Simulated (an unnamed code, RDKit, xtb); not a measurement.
**Isomers of C3H12AlNSi, a sample narrowed down**

A sample of isomers of C3H12AlNSi is drawn. Aim: find which of them has the lowest free energy at 298.15 K, then its properties. The sample is small against all isomers, and the most stable one of this formula need not be in it.

The funnel: GFN2-xTB relaxations, single points with a density functional, relaxations at B3LYP-D3(BJ)/def2-SVP, harmonic vibrations (at GFN2-xTB), and a last energy at a higher level. All values are calculated.

### Step 1. Possible bonding patterns

Isomers were taken from a list of plausible structures; this is a sample, not all of them. That gives 6 candidates.

```tsv
label	SMILES	spin
c222	[CH3][Al]([CH3])[NH]C[SiH3]	singlet
c274	C[CH2][Al]([CH3])[NH][SiH3]	singlet
c413	C[NH][Al]([CH3])[CH2][SiH3]	singlet
c604	C[Si](C)(C)[NH][AlH2]	singlet
c623	C[N]([SiH3])[Al]([CH3])[CH3]	singlet
c848	[AlH3-][N+]1([SiH3])CCC1	singlet
```

Candidates are built by distance geometry, with a force field where one applies, in up to four conformers (letters a to d).

### Step 2. First filter: tight binding

All 19 starts are relaxed the same way. One of them, c604a (taken from a list of plausible isomers, embedded by distance geometry and UFF), in full:

The input, start.xyz:

```xyz
18
c604a
C      0.661352    -1.859543    -0.045870
C      0.680570     0.257604     2.127186
C     -1.838939    -0.197558     0.402111
Al     0.034765     2.777760    -0.406053
N      0.653964     1.006604    -0.795622
Si     0.048769    -0.122434     0.412836
H      1.762263    -1.855403    -0.081418
H      0.302666    -2.120103    -1.037413
H      0.302667    -2.545874     0.726088
H      1.780907     0.308406     2.079771
H      0.235234     1.294246     2.387980
H      0.360555    -0.499495     2.847702
H     -2.213485    -0.374828    -0.610827
H     -2.191741    -0.993864     1.077446
H     -2.232241     0.772381     0.796614
H      0.232957     0.745794    -1.755351
H     -1.570664     3.096358    -0.330622
H      1.087638     3.962633    -0.172718
```

On the command line:

```
$ xtb start.xyz --gfn 2 --opt
```

Standard output, cut to the lines that bear on the results:

```text
* xtb version 6.7.1
[...]
          :  # basis functions                  48          :
[...]
          :  # electrons                        36          :
[...]
          :  Hamiltonian                  GFN2-xTB          :
[...]
          :  net charge                          0          :
          :  unpaired electrons                  0          :
[...]
   *** convergence criteria satisfied after 14 iterations ***
[...]
   *** GEOMETRY OPTIMIZATION CONVERGED AFTER 35 ITERATIONS ***
[...]
   *** convergence criteria satisfied after 3 iterations ***
[...]
         ::                     SUMMARY                     ::
         :::::::::::::::::::::::::::::::::::::::::::::::::::::
         :: total energy             -18.294033874887 Eh    ::
         :: gradient norm              0.000668345968 Eh/a0 ::
         :: HOMO-LUMO gap              5.165871594689 eV    ::
         ::.................................................::
         :: SCC energy               -18.542573676124 Eh    ::
         :: -> isotropic ES            0.059563312562 Eh    ::
         :: -> anisotropic ES          0.011940032691 Eh    ::
         :: -> anisotropic XC          0.001696324690 Eh    ::
         :: -> dispersion             -0.012287386299 Eh    ::
         :: repulsion energy           0.248539801237 Eh    ::
         :: add. restraining           0.000000000000 Eh    ::
         :: total charge              -0.000000000000 e     ::
         :::::::::::::::::::::::::::::::::::::::::::::::::::::
[...]
        18        2.0000           -0.3776790             -10.2772 (HOMO)
        19                         -0.1878368              -5.1113 (LUMO)
[...]
     #   Z          covCN         q      C6AA      α(0)
     1   6 C        3.649    -0.211    25.067     7.193
     2   6 C        3.656    -0.198    24.758     7.143
     3   6 C        3.649    -0.212    25.082     7.195
     4  13 Al       2.788     0.368    93.485    19.711
     5   7 N        2.462    -0.430    31.296     8.308
     6  14 Si       3.668     0.533    96.564    18.832
     7   1 H        0.925     0.044     2.402     2.423
     8   1 H        0.925     0.035     2.522     2.484
     9   1 H        0.925     0.034     2.527     2.486
    10   1 H        0.925     0.032     2.561     2.502
    11   1 H        0.929     0.018     2.756     2.596
    12   1 H        0.925     0.033     2.549     2.497
    13   1 H        0.925     0.037     2.487     2.466
    14   1 H        0.925     0.034     2.524     2.484
[...]
     #   Z sym  total        # sym  WBO       # sym  WBO       # sym  WBO
 ---------------------------------------------------------------------------
     1   6 C    3.981 --     9 H    0.990     8 H    0.989     7 H    0.986
                             6 Si   0.886
     2   6 C    3.967 --    12 H    0.993    10 H    0.990    11 H    0.947
                             6 Si   0.844
     3   6 C    3.981 --    14 H    0.989    13 H    0.987    15 H    0.985
                             6 Si   0.888
     4  13 Al   3.277 --     5 N    1.239    18 H    0.893    17 H    0.891
     5   7 N    3.326 --     4 Al   1.239     6 Si   0.976    16 H    0.924
     6  14 Si   3.700 --     5 N    0.976     3 C    0.888     1 C    0.886
                             2 C    0.844
     7   1 H    0.998 --     1 C    0.986
     8   1 H    0.999 --     1 C    0.989
     9   1 H    0.998 --     1 C    0.990
[...]
molecular dipole:
                 x           y           z       tot (Debye)
 q only:       -0.217      -0.809      -0.138
   full:       -0.202      -0.802      -0.072       2.111
molecular quadrupole (traceless):
[...]
          | TOTAL ENERGY              -18.294033874887 Eh   |
          | GRADIENT NORM               0.000668345968 Eh/α |
          | HOMO-LUMO GAP               5.165871594689 eV   |
           -------------------------------------------------
[...]
```

### Step 3. The minima found

19 of the 19 relaxations converged; 4 ended on a minimum already found. 15 distinct structures remain:

```tsv
label	start	SMILES after	spin	energy (kcal/mol)
c848a	drawn	[AlH3-][N+]1([SiH3])CCC1	singlet	0.0
c604a	drawn	C[Si](C)(C)[NH][AlH2]	singlet	7.6
c604b	drawn	C[Si](C)(C)[NH][AlH2]	singlet	9.0
c274b	drawn	C[CH2][Al]([CH3])[NH][SiH3]	singlet	20.1
c274d	drawn	C[CH2][Al]([CH3])[NH][SiH3]	singlet	20.1
c274c	drawn	C[CH2][Al]([CH3])[NH][SiH3]	singlet	20.2
c623d	drawn	C[N]([SiH3])[Al]([CH3])[CH3]	singlet	22.0
c623c	drawn	C[N]([SiH3])[Al]([CH3])[CH3]	singlet	22.3
c413d	drawn	C[NH][Al]([CH3])[CH2][SiH3]	singlet	41.3
c222c	drawn	[CH3][Al]([CH3])[NH]C[SiH3]	singlet	41.5
c413a	drawn	C[NH][Al]([CH3])[CH2][SiH3]	singlet	41.5
c222d	drawn	[CH3][Al]([CH3])[NH]C[SiH3]	singlet	41.6
c413c	drawn	C[NH][Al]([CH3])[CH2][SiH3]	singlet	41.6
c413b	drawn	C[NH][Al]([CH3])[CH2][SiH3]	singlet	41.7
c222b	drawn	[CH3][Al]([CH3])[NH]C[SiH3]	singlet	43.5
```

### Step 4. Second filter: single points

A choice of the minima (the low ones first, few conformers of a pattern, up to a cap) and the lowest that fell apart get a single point at r2SCAN-D4/def2-SVP on the tight-binding geometry, and one at HF/STO-3G for comparison. The lowest singlets are also tried as triplets at the same geometry (label ending in t). The first, c848a:

The input, input.yaml:

```yaml
crystal:
  periodic: [false, false, false]
  atoms:
    - {symbol: C, position_ang: [0.597327, 0.618102, -0.742096]}
    - {symbol: C, position_ang: [-0.405870, -0.333347, -1.390693]}
    - {symbol: C, position_ang: [-0.799727, -0.759836, 0.021736]}
    - {symbol: Al, position_ang: [-1.079356, 1.761143, 1.155834]}
    - {symbol: N, position_ang: [0.124541, 0.231797, 0.599113]}
    - {symbol: Si, position_ang: [1.311306, -0.313070, 1.787237]}
    - {symbol: H, position_ang: [-1.751048, 1.030434, 2.379396]}
    - {symbol: H, position_ang: [0.063900, 2.820111, 1.387897]}
    - {symbol: H, position_ang: [-1.975505, 1.959945, -0.126083]}
    - {symbol: H, position_ang: [0.554493, -0.805691, 2.928693]}
    - {symbol: H, position_ang: [2.033454, -1.410686, 1.126943]}
    - {symbol: H, position_ang: [2.197545, 0.815329, 2.031470]}
    - {symbol: H, position_ang: [1.647317, 0.385368, -0.930621]}
    - {symbol: H, position_ang: [0.422093, 1.682609, -0.936021]}
    - {symbol: H, position_ang: [0.030406, -1.116993, -2.006952]}
    - {symbol: H, position_ang: [-1.199476, 0.166759, -1.939806]}
    - {symbol: H, position_ang: [-1.838375, -0.547180, 0.299629]}
    - {symbol: H, position_ang: [-0.562884, -1.794499, 0.277954]}
basis:
  gaussian:
    orbitals: def2-SVP
hamiltonian:
  xc: r2scan
  dispersion: d4
scf:
  lower_state_search: off
```

On the command line:

```
$ dft run input.yaml --threads 4 --pin off --max-ram 7830MiB --events-out events.jsonl --progress --plain --runs-dir runs
```

Standard output, cut to the lines that bear on the results:

```text
Warning: RAYON_NUM_THREADS=4 ignored (pool sized by the plan → 4); use --threads N
Functional definition: r2SCAN
  name "r2SCAN"
[...]
1731 factors; their error is unknown
[...]
mean field -19257.93319626 eV, -707.7159914666 hartree, gradient 7.8e-6 eV, S^2 0.000000; 0 other end points of the search recorded, 0 dependent functions left out
reference -19257.93320995 eV, -707.7159919696 hartree; 32, 32 occupied and 120, 120 virtual orbitals, 1731 factors
Total energy: -19258.06471364 eV, -707.7208246412 hartree
Checks for a lower state left out: stability, starts, cluster_reference, orbital_swaps, neighbouring_geometries, increment
```

Wall time 0.76 s (4 threads of AMD EPYC 9R45 (Zen 5), shared host); peak memory 0.23 GiB.

Relative energies in kcal/mol, each column from its lowest structure that stays in one piece:

```tsv
label	SMILES	spin	GFN2-xTB	HF/STO-3G	r2SCAN-D4/def2-SVP
c604b	C[Si](C)(C)[NH][AlH2]	singlet	9.0	0.0	0.0
c604a	C[Si](C)(C)[NH][AlH2]	singlet	7.6	10.5	8.0
c274d	C[CH2][Al]([CH3])[NH][SiH3]	singlet	20.1	8.3	13.4
c274b	C[CH2][Al]([CH3])[NH][SiH3]	singlet	20.1	8.3	13.5
c623d	C[N]([SiH3])[Al]([CH3])[CH3]	singlet	22.0	10.7	18.7
c623c	C[N]([SiH3])[Al]([CH3])[CH3]	singlet	22.3	12.4	20.4
c848a	[AlH3-][N+]1([SiH3])CCC1	singlet	0.0	66.0	73.7
c604bt	C[Si](C)(C)[NH][AlH2]	triplet	–	–	105.0
c274dt	C[CH2][Al]([CH3])[NH][SiH3]	triplet	–	–	129.8
```

Measured from c604b, GFN2-xTB misplaces c848a by 83 kcal/mol against r2SCAN-D4/def2-SVP, so minima dropped on its energies alone could hide the lowest isomer.

### Step 5. Relaxing the best candidates

3 candidates are relaxed at B3LYP-D3(BJ)/def2-SVP (chosen among the lowest in one piece, one conformer a pattern). The first, c604b:

The input, input.yaml:

```yaml
crystal:
  periodic: [false, false, false]
  atoms:
    - {symbol: C, position_ang: [1.773011, 1.475538, 0.850435]}
    - {symbol: C, position_ang: [-0.279766, -0.513420, 2.135213]}
    - {symbol: C, position_ang: [-1.304611, 1.641728, 0.127508]}
    - {symbol: Al, position_ang: [-0.716527, -1.585160, -1.785772]}
    - {symbol: N, position_ang: [0.384838, -0.588042, -0.783551]}
    - {symbol: Si, position_ang: [0.153700, 0.504900, 0.580292]}
    - {symbol: H, position_ang: [2.601397, 0.811966, 1.080889]}
    - {symbol: H, position_ang: [2.046015, 2.052258, -0.028307]}
    - {symbol: H, position_ang: [1.672142, 2.169020, 1.678767]}
    - {symbol: H, position_ang: [-0.528364, 0.124060, 2.977657]}
    - {symbol: H, position_ang: [0.542932, -1.153679, 2.438909]}
    - {symbol: H, position_ang: [-1.135640, -1.153588, 1.938411]}
    - {symbol: H, position_ang: [-1.678803, 2.192075, 0.984900]}
    - {symbol: H, position_ang: [-2.118532, 1.041262, -0.271522]}
    - {symbol: H, position_ang: [-1.027175, 2.363151, -0.635105]}
    - {symbol: H, position_ang: [1.368925, -0.693092, -1.010068]}
    - {symbol: H, position_ang: [-2.244942, -1.379576, -1.832122]}
    - {symbol: H, position_ang: [-0.146689, -2.729818, -2.652134]}
basis:
  gaussian:
    orbitals: def2-SVP
hamiltonian:
  xc: {name: B3LYP}
  dispersion: d3bj
scf:
  lower_state_search: off
relax:
  f_tol: 0.006
```

On the command line:

```
$ dft run input.yaml --threads 4 --pin off --max-ram 7830MiB --events-out events.jsonl --progress --plain --runs-dir runs
```

Standard output, cut to the lines that bear on the results:

```text
Warning: RAYON_NUM_THREADS=4 ignored (pool sized by the plan → 4); use --threads N
[...]
Functional definition: B3LYP
  name "B3LYP"
[...]
1651 factors; integrals over basis functions are off by at most 3.5e-4 eV
[...]
mean field -19266.85739221 eV, -708.0439496186 hartree, gradient 7.3e-6 eV, S^2 0.000000; 0 other end points of the search recorded, 0 dependent functions left out
[...]
reference -19266.85771055 eV, -708.0439613177 hartree; 32, 32 occupied and 120, 120 virtual orbitals, 1651 factors
relax step   1: F+E_penalty+E_count = -19267.61686807 eV  Δ(F+E_penalty+E_count) = +0.000e0 eV  max|allowed force component| = 7.897e-1 eV/Å  Δτ_max = 0.0000 Å  (16 SCF iters, accepted)
[...]
relax step   9: F+E_penalty+E_count = -19267.76868412 eV  Δ(F+E_penalty+E_count) = -7.216e-4 eV  max|allowed force component| = 2.322e-2 eV/Å  Δτ_max = 0.0423 Å  (18 SCF iters, accepted)
[...]
Atom 9 at    -0.278785     0.329684     3.109264 Å, force    -0.000023    -0.000075     0.000125 eV/Å
Atom 10 at     0.694988    -1.066472     2.590592 Å, force     0.000098    -0.000136     0.000009 eV/Å
Atom 11 at    -1.063362    -1.059509     2.310553 Å, force    -0.000156    -0.000112     0.000116 eV/Å
Atom 12 at    -1.546593     2.210470     0.936718 Å, force    -0.000115     0.000251     0.000156 eV/Å
Atom 13 at    -2.311766     0.820119     0.128906 Å, force    -0.000065    -0.000091    -0.000090 eV/Å
Atom 14 at    -1.264940     1.920611    -0.797602 Å, force     0.000098     0.000007    -0.000248 eV/Å
Atom 15 at     1.128211    -1.459699    -0.405881 Å, force    -0.001298     0.001536     0.000258 eV/Å
Atom 16 at    -1.832858    -0.427007    -2.506175 Å, force     0.002479    -0.001896     0.000312 eV/Å
Atom 17 at    -0.028462    -2.501158    -2.940671 Å, force    -0.000212     0.000384     0.000043 eV/Å
Dipole moment:     0.139049     0.025888     0.186964 e Å
Checks for a lower state left out: stability, starts, cluster_reference, orbital_swaps, neighbouring_geometries, increment
```

Wall time 35 s (4 threads of AMD EPYC 9R45 (Zen 5), shared host); peak memory 0.43 GiB.

Energy change by step (eV): 0.0000, -0.1230, -0.1403, -0.1407, -0.1493, -0.1496, -0.1481, -0.1511, -0.1518, -0.1522, -0.1528, -0.1534, -0.1543, -0.1516, -0.1566, -0.1565, -0.1575, -0.1581, -0.1589, -0.1597, -0.1570, -0.1605, -0.1608, -0.1611, -0.1616, -0.1617, -0.1618, -0.1620, -0.1620, -0.1621.

After the run. Some bond lengths: Al4–N5 1.787 Å, C1–Si6 1.887 Å, C2–Si6 1.887 Å, C3–Si6 1.881 Å, N5–Si6 1.761 Å, C1–H7 1.103 Å, C1–H8 1.102 Å, C1–H9 1.103 Å, C2–H10 1.103 Å, C2–H11 1.103 Å, C2–H12 1.102 Å, C3–H13 1.103 Å, C3–H14 1.102 Å, C3–H15 1.102 Å, N5–H16 1.022 Å, Al4–H17 1.581 Å. Some angles: Al4–N5–Si6 133.3°, C1–Si6–C2 108.8°, C1–Si6–C3 109.9°, C1–Si6–N5 109.7°, C2–Si6–C3 109.9°, C2–Si6–N5 109.8°, C3–Si6–N5 108.7°, Al4–N5–H16 114.3°, Si6–N5–H16 112.4°, N5–Al4–H17 119.5°.

### Step 6. Ranking at B3LYP-D3(BJ)/def2-SVP

```tsv
label	spin	r2SCAN-D4/def2-SVP (kcal/mol)	B3LYP-D3(BJ)/def2-SVP, relaxed (kcal/mol)	time
c604b	singlet	0.0	0.0	35 s
c274d	singlet	13.4	14.1	41 s
c623d	singlet	18.7	19.5	17 s
```

c604b: Some bond lengths: Al4–N5 1.787 Å, C1–Si6 1.887 Å, C2–Si6 1.887 Å, C3–Si6 1.881 Å, N5–Si6 1.761 Å, C1–H7 1.103 Å, C1–H8 1.102 Å, C1–H9 1.103 Å, C2–H10 1.103 Å, C2–H11 1.103 Å, C2–H12 1.102 Å, C3–H13 1.103 Å, C3–H14 1.102 Å, C3–H15 1.102 Å, N5–H16 1.022 Å, Al4–H17 1.581 Å. Some angles: Al4–N5–Si6 133.3°, C1–Si6–C2 108.8°, C1–Si6–C3 109.9°, C1–Si6–N5 109.7°, C2–Si6–C3 109.9°, C2–Si6–N5 109.8°, C3–Si6–N5 108.7°, Al4–N5–H16 114.3°, Si6–N5–H16 112.4°, N5–Al4–H17 119.5°.

c274d: Some bond lengths: C1–C2 1.538 Å, C2–Al4 1.968 Å, C3–Al4 1.961 Å, Al4–N5 1.803 Å, N5–Si6 1.742 Å, C1–H7 1.103 Å, C1–H8 1.103 Å, C1–H9 1.104 Å, C2–H10 1.107 Å, C2–H11 1.107 Å, C3–H12 1.105 Å, C3–H13 1.102 Å, C3–H14 1.105 Å, N5–H15 1.021 Å, Si6–H16 1.497 Å, Si6–H17 1.497 Å. Some angles: C1–C2–Al4 115.4°, C2–Al4–C3 123.0°, C2–Al4–N5 118.7°, C3–Al4–N5 118.4°, Al4–N5–Si6 130.6°, C1–C2–H10 110.2°, C1–C2–H11 110.1°, Al4–C2–H10 108.2°, Al4–C2–H11 108.1°, C2–C1–H7 111.8°.

c623d: Some bond lengths: C2–Al4 1.963 Å, C3–Al4 1.960 Å, C1–N5 1.468 Å, Al4–N5 1.810 Å, N5–Si6 1.747 Å, C1–H7 1.107 Å, C1–H8 1.101 Å, C1–H9 1.107 Å, Si6–H10 1.498 Å, Si6–H11 1.489 Å, Si6–H12 1.498 Å, C2–H13 1.104 Å, C2–H14 1.104 Å, C2–H15 1.102 Å, C3–H16 1.104 Å, C3–H17 1.103 Å. Some angles: C2–Al4–C3 123.9°, C2–Al4–N5 117.0°, C3–Al4–N5 119.1°, C1–N5–Al4 120.8°, C1–N5–Si6 114.5°, Al4–N5–Si6 124.6°, Al4–C2–H13 111.8°, Al4–C2–H14 111.8°, Al4–C2–H15 111.9°, Al4–C3–H16 111.7°.

### Step 7. Vibrations and thermal terms

The lowest few in one piece go on as finalists. In this search the thermal terms come from GFN2-xTB at its own nearest minimum. The first, c604b:

The input, start.xyz:

```xyz
18
c604b
C      1.644610     1.470845     0.719008
C     -0.160689    -0.427054     2.315736
C     -1.392480     1.425331     0.178224
Al    -0.565409    -1.276285    -2.090643
N      0.324005    -0.859327    -0.597346
Si     0.105852     0.382337     0.632280
H      2.541634     0.874843     0.957240
H      1.824520     1.976701    -0.243585
H      1.543433     2.245151     1.497779
H     -0.278785     0.329684     3.109264
H      0.694988    -1.066472     2.590592
H     -1.063362    -1.059509     2.310553
H     -1.546593     2.210470     0.936718
H     -2.311766     0.820119     0.128906
H     -1.264940     1.920611    -0.797602
H      1.128211    -1.459699    -0.405881
H     -1.832858    -0.427007    -2.506175
H     -0.028462    -2.501158    -2.940671
```

On the command line:

```
$ xtb start.xyz --gfn 2 --ohess tight
```

Standard output, cut to the lines that bear on the results:

```text
* xtb version 6.7.1
[...]
          :  # basis functions                  48          :
[...]
          :  # electrons                        36          :
[...]
          :  Hamiltonian                  GFN2-xTB          :
[...]
          :  net charge                          0          :
          :  unpaired electrons                  0          :
[...]
   *** convergence criteria satisfied after 13 iterations ***
[...]
   *** GEOMETRY OPTIMIZATION CONVERGED AFTER 10 ITERATIONS ***
[...]
   *** convergence criteria satisfied after 3 iterations ***
[...]
         ::                     SUMMARY                     ::
         :::::::::::::::::::::::::::::::::::::::::::::::::::::
         :: total energy             -18.292100917140 Eh    ::
         :: gradient norm              0.000089515827 Eh/a0 ::
         :: HOMO-LUMO gap              4.551283210824 eV    ::
         ::.................................................::
         :: SCC energy               -18.540479884257 Eh    ::
         :: -> isotropic ES            0.059363526423 Eh    ::
         :: -> anisotropic ES          0.011937092331 Eh    ::
         :: -> anisotropic XC          0.002375052914 Eh    ::
         :: -> dispersion             -0.011989203612 Eh    ::
         :: repulsion energy           0.248378967117 Eh    ::
         :: add. restraining           0.000000000000 Eh    ::
         :: total charge               0.000000000000 e     ::
         :::::::::::::::::::::::::::::::::::::::::::::::::::::
[...]
        18        2.0000           -0.3737635             -10.1706 (HOMO)
        19                         -0.2065067              -5.6193 (LUMO)
[...]
molecular dipole:
                 x           y           z       tot (Debye)
 q only:        0.286       0.176       0.530
   full:        0.318       0.179       0.570       1.720
molecular quadrupole (traceless):
[...]
          | TOTAL ENERGY              -18.292100917144 Eh   |
          | TOTAL ENTHALPY            -18.141961088250 Eh   |
          | TOTAL FREE ENERGY         -18.191561872496 Eh   |
          | GRADIENT NORM               0.000089718218 Eh/α |
[...]
```

Hardware: 4 threads of AMD EPYC 9R45 (Zen 5), shared host.

### Step 8. Zero-point energy and free-energy terms

As xtb prints them, at 298.15 K, with its own treatment of low modes:

```tsv
label	SMILES	spin	lowest mode (cm⁻¹)	zero-point (kcal/mol)	G − E (kcal/mol)
c604b	C[Si](C)(C)[NH][AlH2]	singlet	61i	86.4	63.1
c274d	C[CH2][Al]([CH3])[NH][SiH3]	singlet	41i	84.9	61.4
c623d	C[N]([SiH3])[Al]([CH3])[CH3]	singlet	9	84.6	61.1
```

c604b, c274d keep an imaginary mode, so the thermal terms were not taken at a true minimum.

[end of part 1 of 2]
